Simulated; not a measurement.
# C8H10: the cost of one run

Method: the levels named in each step.

### 1 The system as given

Bond lengths (14 of 18 bonds, heavy atoms first): C1–C2 1.499 Å, C2–C3 1.389 Å, C3–C4 1.383 Å, C4–C5 1.383 Å, C5–C6 1.389 Å, C6–C7 1.499 Å, C2–C8 1.388 Å, C6–C8 1.388 Å, C1–H9 1.088 Å, C1–H10 1.091 Å, C1–H11 1.088 Å, C3–H12 1.081 Å, C4–H13 1.081 Å, C5–H14 1.081 Å. Angles (14 of 30 angles, heavy atoms first): C1–C2–C3 120.7°, C1–C2–C8 120.6°, C3–C2–C8 118.7°, C2–C3–C4 120.3°, C3–C4–C5 120.3°, C4–C5–C6 120.4°, C5–C6–C7 120.7°, C5–C6–C8 118.7°, C7–C6–C8 120.6°, C2–C8–C6 121.5°, C2–C1–H9 110.9°, C2–C1–H10 110.0°, C2–C1–H11 110.9°, C2–C3–H12 119.7°.

Coordinates:

```xyz
18

C    -2.4005   -1.2746    0.0809
C    -1.1770   -0.4131   -0.0140
C    -1.2854    0.9422   -0.2971
C    -0.1533    1.7344   -0.3665
C     1.0970    1.1840   -0.1522
C     1.2285   -0.1681    0.1368
C     2.5822   -0.7757    0.3524
C     0.0839   -0.9510    0.2026
H    -3.1935   -0.8926   -0.5580
H    -2.7708   -1.2858    1.1068
H    -2.1772   -2.2995   -0.2068
H    -2.2607    1.3775   -0.4639
H    -0.2467    2.7875   -0.5897
H     1.9785    1.8070   -0.2091
H     2.5246   -1.6204    1.0352
H     2.9854   -1.1354   -0.5951
H     3.2763   -0.0418    0.7555
H     0.1769   -2.0051    0.4276
```

### 2 A rough first relaxation, PBE-D4/def2-SVP

Contents of input.yaml:

```yaml
crystal:
  periodic: [false, false, false]
  atoms:
    - { symbol: C, position_ang: [-2.4005, -1.27459, 0.08091] }
    - { symbol: C, position_ang: [-1.17701, -0.41311, -0.01401] }
    - { symbol: C, position_ang: [-1.28542, 0.94224, -0.29712] }
    - { symbol: C, position_ang: [-0.15329, 1.73441, -0.36648] }
    - { symbol: C, position_ang: [1.09703, 1.18396, -0.15221] }
    - { symbol: C, position_ang: [1.22851, -0.16809, 0.13683] }
    - { symbol: C, position_ang: [2.58217, -0.77572, 0.35238] }
    - { symbol: C, position_ang: [0.08395, -0.95104, 0.20261] }
    - { symbol: H, position_ang: [-3.19354, -0.89262, -0.55802] }
    - { symbol: H, position_ang: [-2.77085, -1.28579, 1.10677] }
    - { symbol: H, position_ang: [-2.17725, -2.29948, -0.20681] }
    - { symbol: H, position_ang: [-2.26065, 1.37748, -0.46389] }
    - { symbol: H, position_ang: [-0.24671, 2.78752, -0.58965] }
    - { symbol: H, position_ang: [1.97848, 1.80695, -0.20906] }
    - { symbol: H, position_ang: [2.52458, -1.6204, 1.03518] }
    - { symbol: H, position_ang: [2.98538, -1.1354, -0.59511] }
    - { symbol: H, position_ang: [3.27634, -0.04176, 0.75548] }
    - { symbol: H, position_ang: [0.17685, -2.00513, 0.4276] }
magnetization:
  spin_polarized: true
  initial_magnetization: 1
total_charge: 1
basis:
  gaussian: { orbitals: def2-SVP }
hamiltonian:
  xc: pbe
  dispersion: d4
relax:
  f_tol: 0.03
  max_steps: 200
```

Launch:

```
$ dft run input.yaml --threads 8 --pin off --max-ram 22528MiB --backend cpu --events-out ev --progress --plain --runs-dir out
```

What time and memory should one allow on 8 threads of Intel Xeon at 2.50GHz (Skylake/Cascade Lake), shared host?

About 46 s, with a peak of 0.32 GiB.
